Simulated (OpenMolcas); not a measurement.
# Nb⁴⁺ among point charges: CASSCF and CASPT2 levels and susceptibility

How does a field of 6 point charges split the states of Nb⁴⁺, and what χT follows?

Program: OpenMolcas 26.06. Level of theory: state-averaged CASSCF and CASPT2, spin-orbit coupling by RASSI with atomic mean-field integrals. These are calculated values, not measurements, unless marked.

**1. The atom as given**

| Item | Value |
| --- | --- |
| Species | Nb⁴⁺ (niobium, Z = 41, 37 electrons) |
| Basis | ANO-RCC-VDZP [6s5p3d1f], 43 functions |
| Scalar Hamiltonian | DKH2, point nucleus |
| Inactive shells | 1s 2s 2p 3s 3p 3d 4s 4p |
| Active space | 1 electron in 5 orbitals (4d) |
| Some configurations of this space | 4d |
| Orbitals | optimised for each spin and parity, averaged over all roots |

The outer shells:

4d
```
4d [↑ ][  ][  ][  ][  ]
```

The ion sits among 6 point charges of -1 e arranged as an octahedron (Oh), 2.1 Å from the ion.

The work runs as a chain of OpenMolcas steps in one folder; each step below is one input file. Labels, J, g values, rates, χT and fits are worked out afterwards by a script from the matrices that RASSI stores. The input lists half of the charges; inversion (Group=XYZ) makes the rest.

**2. One- and two-electron integrals**

a.inp reads:

```
&GATEWAY
Coord
1

Nb 0.0 0.0 0.0
Basis=ANO-RCC-VDZP
Group=XYZ
NoMove
AngMom=0.0 0.0 0.0
AMFI
XField
3 Angstrom 0
2.100000 0.000000 0.000000 -1.000000
0.000000 2.100000 0.000000 -1.000000
0.000000 0.000000 2.100000 -1.000000
&SEWARD
```

Started as:

```bash
$ OMP_NUM_THREADS=1 MOLCAS_MEM=1689 MOLCAS_PROJECT=a pymolcas a.inp > a.log
```

What it wrote:

```text
Basis set label: NB.ANO-RCC...6S5P3D1F.

      Electronic valence basis set:
      ------------------
      Associated Effective Charge  41.000000 au
      Associated Actual Charge     41.000000 au
      Nuclear Model: Point charge

      Shell  nPrim  nBasis  Cartesian Spherical Contaminant
         s      21       6        X
         p      18       5        X
         d      13       3                 X
         f       6       1                 X
                  Relativistic Douglas-Kroll-Hess integrals:
                    - DKH order of Hamiltonian: 2
                    - DKH order of Properties : 0
                  Atomic mean-field integrals
```

**3. CASSCF: doublets of even parity, 5 roots**

a.inp reads:

```
&RASSCF
FileOrb=start.orb
Symmetry=1
Spin=2
nActEl=1 0 0
Inactive=9 9
Ras2=5 0
CIRoot=5 5 1
SDav=5
CIMx=300
Iter=120 100
PrWF=0.3
OrbListing=Nothing
MaxOrb=0
>>> COPY $Project.JobIph JOB001
```

start.orb holds the contracted functions of the basis, ordered by shell, or the orbitals of the step before.

What it wrote:

```text
Wave function specifications:
      -----------------------------

      Number of closed shell electrons          36
      Number of electrons in active shells       1
      Max number of holes in RAS1 space          0
      Max nr of electrons in RAS3 space          0
      Number of inactive orbitals               18
      Number of active orbitals                  5
      Number of secondary orbitals              20
      Spin quantum number                      0.5
      State symmetry                             1
Orbital specifications:
      -----------------------

      Symmetry species                           1   2
                                                ag  au
      Frozen orbitals                            0   0
      Inactive orbitals                          9   9
      Active orbitals                            5   0
      RAS1 orbitals                              0   0
      RAS2 orbitals                              5   0
      RAS3 orbitals                              0   0
      Secondary orbitals                         7  13
      Deleted orbitals                           0   0
      Number of basis functions                 21  22
      Number of CSFs                             5
      Number of root(s) required                 5
      Iter CI   SX   CI       RASSCF       Energy    max ROT     max BLB   max BLB  Level Ln srch  Step   QN
          iter iter root      energy       change     param      element    value   shift minimum  type update
 Nr of preliminary CI iterations:   1
      Total energies have been shifted. Add                -3000.00 au
        1   1    5    0  -819.75526729    0.00E+00   2.74E-01*   7  13 2 -2.81E-01*  0.24   0.00    SX    NO
        2   1    5    0  -819.89962764   -1.44E-01*  3.87E-02    4  10 1 -3.54E-02*  0.29   0.00    SX    NO
        3   1    4    0  -819.90218074   -2.55E-03* -6.19E-03    9  12 2  3.82E-03*  0.29   0.00    SX    NO
        4   1    4    0  -819.90223457   -5.38E-05*  8.05E-04    8  14 2  1.12E-03*  0.29   0.00    SX    NO
        5   1    3    0  -819.90223618   -1.61E-06*  1.68E-04    8  14 2  1.91E-04*  0.29   1.22    QN   YES
        6   1    2    0  -819.90223624   -5.62E-08*  4.66E-06    6  15 2 -6.49E-06   0.29   1.00    QN   YES
        7   1    2    0  -819.90223624   -3.14E-11   5.42E-07    9  19 2  8.78E-07   0.29   1.08    QN   YES
      Convergence after  7 iterations
        8   1    2    0  -819.90223624    0.00E+00   5.42E-07    9  19 2  1.22E-07   0.29   1.08    QN   YES
      Natural orbitals and occupation numbers for root  1
      sym 1:   1.000000   0.000000   0.000000   0.000000   0.000000
      Natural orbitals and occupation numbers for root  2
      sym 1:   0.000000   1.000000   0.000000   0.000000   0.000000
      Natural orbitals and occupation numbers for root  3
      sym 1:  -0.000000   0.000000   0.000000   1.000000  -0.000000
::    RASSCF root number  1 Total energy:  -3819.91301993
::    RASSCF root number  2 Total energy:  -3819.91301993
::    RASSCF root number  3 Total energy:  -3819.91301993
::    RASSCF root number  4 Total energy:  -3819.88606070
::    RASSCF root number  5 Total energy:  -3819.88606070
```

**4. State interaction with spin-orbit coupling**

a.inp reads:

```
&RASSI
NrOfJobIphs=1 5
1 2 3 4 5
IphNames
JOB001
EJob
SpinOrbit
DIPRint=1.0
SOCoupling=1000.0
Subsets=2
Property=9
'ANGMOM' 1 'ANGMOM' 2 'ANGMOM' 3 'MLTPL  1' 1 'MLTPL  1' 2 'MLTPL  1' 3
'AMFI' 1 'AMFI' 2 'AMFI' 3
SOProperty=3
'ANGMOM' 1 'ANGMOM' 2 'ANGMOM' 3
```

What it wrote:

```text
SPIN-FREE ENERGIES:
  (Shifted by EMIN (a.u.) =      -3819.9130199341)

 SF State       Relative EMIN(au)   Rel lowest level(eV)    D:o, cm**(-1)      L_eff

     1             0.0000000000        0.0000000000              0.0000         2.0
     2             0.0000000000        0.0000000000              0.0000         2.0
     3             0.0000000000        0.0000000000              0.0000         2.0
     4             0.0269592355        0.7335981705           5916.8683         2.0
     5             0.0269592355        0.7335981705           5916.8683         2.0
     Dipole printing threshold changed to   1.00000000E+00
Eigenvalues of complex Hamiltonian:
   -----------------------------------
  (Shifted by EMIN (a.u.) =      -3819.9130199341)

 SO State       Relative EMIN(au)   Rel lowest level(eV)    D:o, cm**(-1)     J-value

     1            -0.0022049939        0.0000000000              0.0000         1.6
     2            -0.0022049939        0.0000000000              0.0000         1.5
     3            -0.0022049939        0.0000000000              0.0000         1.3
     4            -0.0022049939        0.0000000000              0.0000         1.2
     5             0.0032583314        0.1486646554           1199.0613         2.0
     6             0.0032583314        0.1486646554           1199.0613         2.0
     7             0.0275350637        0.8092681937           6527.1882         2.2
     8             0.0275350637        0.8092681937           6527.1882         2.2
     9             0.0275350637        0.8092681938           6527.1882         1.2
    10             0.0275350637        0.8092681938           6527.1882         1.2
Weights of the five most important spin-orbit-free states for each spin-orbit state.

 SO State  Total energy (au)           Spin-free states, spin, and weights
 -------------------------------------------------------------------------------------------------------
    1        -0.002205       3 0.5  0.6538    2 0.5  0.1651    1 0.5  0.1618    5 0.5  0.0146    4 0.5  0.0048
    2        -0.002205       2 0.5  0.5226    1 0.5  0.2403    3 0.5  0.2177    5 0.5  0.0123    4 0.5  0.0071
    3        -0.002205       3 0.5  0.4358    1 0.5  0.4059    2 0.5  0.1389    4 0.5  0.0120    5 0.5  0.0073
    4        -0.002205       1 0.5  0.4995    2 0.5  0.4810    4 0.5  0.0148    5 0.5  0.0046    3 0.5  0.0002
    5         0.003258       1 0.5  0.3333    3 0.5  0.3333    2 0.5  0.3333    4 0.5  0.0000    5 0.5  0.0000
    6         0.003258       1 0.5  0.3333    2 0.5  0.3333    3 0.5  0.3333    4 0.5  0.0000    5 0.5  0.0000
    7         0.027535       5 0.5  0.9806    3 0.5  0.0097    2 0.5  0.0097    1 0.5  0.0000    4 0.5  0.0000
    8         0.027535       5 0.5  0.9806    3 0.5  0.0097    2 0.5  0.0097    4 0.5  0.0000    1 0.5  0.0000
    9         0.027535       4 0.5  0.9806    1 0.5  0.0129    2 0.5  0.0032    3 0.5  0.0032    5 0.5  0.0000
   10         0.027535       4 0.5  0.9806    1 0.5  0.0129    2 0.5  0.0032    3 0.5  0.0032    5 0.5  0.0000
 -------------------------------------------------------------------------------------------------------
```

These steps took 1.3 s in all on 1 thread of Arm Neoverse V2, shared host.

States without spin-orbit coupling:

```
state  degeneracy  E (cm-1)  free-ion L (%)
  2T2           3         0         D (100)
   2E           2      5917         D (100)
```

With spin-orbit coupling:

```
E (cm-1)  Degeneracy  Label  2S+1               g
     0.0           4     Γ8     2                
    1199           2     Γ7     2  2.00 2.00 2.00
    6527           4     Γ8     2
```

Principal g values are given for doublets only; a zero marks a field direction without first-order Zeeman splitting.

Powder χT (cm³ K/mol): 0.04 at 2 K, 0.04 at 5 K, 0.04 at 10 K, 0.04 at 20 K, 0.06 at 50 K, 0.08 at 100 K, 0.10 at 150 K, 0.12 at 200 K, 0.14 at 250 K, 0.16 at 300 K.

A ligand-field fit to the states below 45000 cm-1 gives 10Dq = 5917 cm-1, the gap between the two states.

Orbitals of the lowest block (energies include the constant potential of the surroundings):

```
shell     space  energy (hartree)  mean occupation  ⟨r²⟩ (bohr²)
   1s  inactive         -701.4728            2.000       0.00172
   2s  inactive         -101.0603            2.000        0.0292
   2p  inactive          -90.0760            6.000        0.0231
   3s  inactive          -18.2304            2.000         0.222
   3p  inactive          -14.5300            6.000         0.228
   3d  inactive           -8.4592           10.000         0.224
   4s  inactive           -2.8237            2.000          1.50
   4p  inactive           -1.7096            6.000          1.80
   4d      RAS2                              1.000          3.17
```

**5. CASPT2: IPEA 0.25, imaginary shift 0.1 (closed shells correlated: 4s 4p)**

a.inp reads:

```
>>> COPY JOB001 $Project.JobIph
&CASPT2
Multistate=5 1 2 3 4 5
NoMult
Frozen=8 6
IPEA=0.25
Imaginary=0.1
MaxIter=60
WThr=0.0 0.3 0.05
PrWF=0.5
NoMix
```

What it wrote:

```text
Orbital specifications:
      -----------------------

      Symmetry species                           1   2
                                                ag  au
      Frozen orbitals                            8   6
      Inactive orbitals                          1   3
      Active orbitals                            5   0
      Secondary orbitals                         7  13
      Deleted orbitals                           0   0
      Number of basis functions                 21  22
Type of calculation                        SS-CASPT2
      Fock operator                              state-specific
      IPEA shift                                 0.25
      Real shift                                 0.00
      Imaginary shift                            0.10
      The input orbitals will be transformed to quasi-canonical
Reference energy:       -3819.9130199341
      E2 (Non-variational):      -0.1501422884
      Shift correction:          -0.0000864813
      E2 (Variational):          -0.1502287697
      Total energy:           -3820.0632487037
      Residual norm:              0.0000001016
      Reference weight:           0.96609
      Contributions to the CASPT2 correlation energy
      Active & Virtual Only:          0.0000000000
      One Inactive Excited:          -0.0322607938
      Two Inactive Excited:          -0.1178814945
Reference energy:       -3819.9130199339
      E2 (Non-variational):      -0.1501422049
      Shift correction:          -0.0000864812
      E2 (Variational):          -0.1502286861
      Total energy:           -3820.0632486200
      Residual norm:              0.0000001018
      Reference weight:           0.96609
      Contributions to the CASPT2 correlation energy
      Active & Virtual Only:          0.0000000000
      One Inactive Excited:          -0.0322607598
      Two Inactive Excited:          -0.1178814451
::    CASPT2 Root  1     Total energy:  -3820.06324870
::    CASPT2 Root  2     Total energy:  -3820.06324862
::    CASPT2 Root  3     Total energy:  -3820.06324862
::    CASPT2 Root  4     Total energy:  -3820.03616753
::    CASPT2 Root  5     Total energy:  -3820.03622040
```

This run: 0.41 s of run time, 1 thread of Arm Neoverse V2, shared host.

SS-CASPT2: lowest energy less the reference's lowest, -0.1502 hartree; reference weights 0.966.

Spin-free states, with their symmetry labels:

```
state  degeneracy  E (cm-1)  free-ion L (%)
  2T2           3         0         D (100)
   2E           2      5938         D (100)
```

With spin-orbit coupling:

```csv
E (cm-1),Degeneracy,Label,2S+1,g
0,4,Γ8,2,
1200,2,Γ7,2,2.00 2.00 2.00
6550,4,Γ8,2,
```

Powder χT (cm³ K/mol): 0.04 at 2 K, 0.04 at 5 K, 0.04 at 10 K, 0.04 at 20 K, 0.06 at 50 K, 0.08 at 100 K, 0.10 at 150 K, 0.12 at 200 K, 0.14 at 250 K, 0.16 at 300 K.

A ligand-field fit to the states below 45000 cm-1 gives 10Dq = 5938 cm-1, the gap between the two states.

**6. The methods side by side**

A. CASSCF
B. SS-CASPT2, IPEA 0.25, imaginary shift 0.1 (closed shells correlated: 4s 4p)

```
method  ground state  first state of that spin (cm-1)  first gap with spin-orbit (cm-1)  χT at 300 K
     A           2T2                          2E 5917                            1199.1         0.16
     B           2T2                          2E 5938                            1198.7         0.16
```

**7. What came out**

| quantity | value |
| --- | --- |
| method | SS-CASPT2, IPEA 0.25, imaginary shift 0.1 (closed shells correlated: 4s 4p) |
| spin-free ground state | 2T2, 3-fold in its orbital part |
| first state of the same spin within the active space | 2E at 5940 cm⁻¹ |
| lowest level | 4-fold Γ8 |
| next level | 1198.7 cm⁻¹ |
| χT at 300 K | 0.16 cm³ K/mol |
| effective moment at 300 K | 1.13 μB |

Cost by method:

```
                                              method  time of its own steps  time with the reference
                                           A. CASSCF                  1.3 s                    1.3 s
B. SS-CASPT2, IPEA 0.25, imaginary shift 0.1, +4s 4p                 0.41 s                    1.7 s
```

Times are of one thread on a shared host.

In words: The spin-free ground state (2T2) comes to 100 % from free-ion D terms and keeps the highest spin of the shell. χT at 300 K is 0.16, against 0.38 cm³ K/mol for the spin alone, so orbital moment lowers it. A ligand-field fit to the states below 45000 cm-1 gives 10Dq = 5938 cm-1, the gap between the two states. CASPT2 does not keep the components of a term degenerate, and the means are used. The field of point charges can differ much from that of real complexes. This is an electrostatic model: the charges have no orbitals.
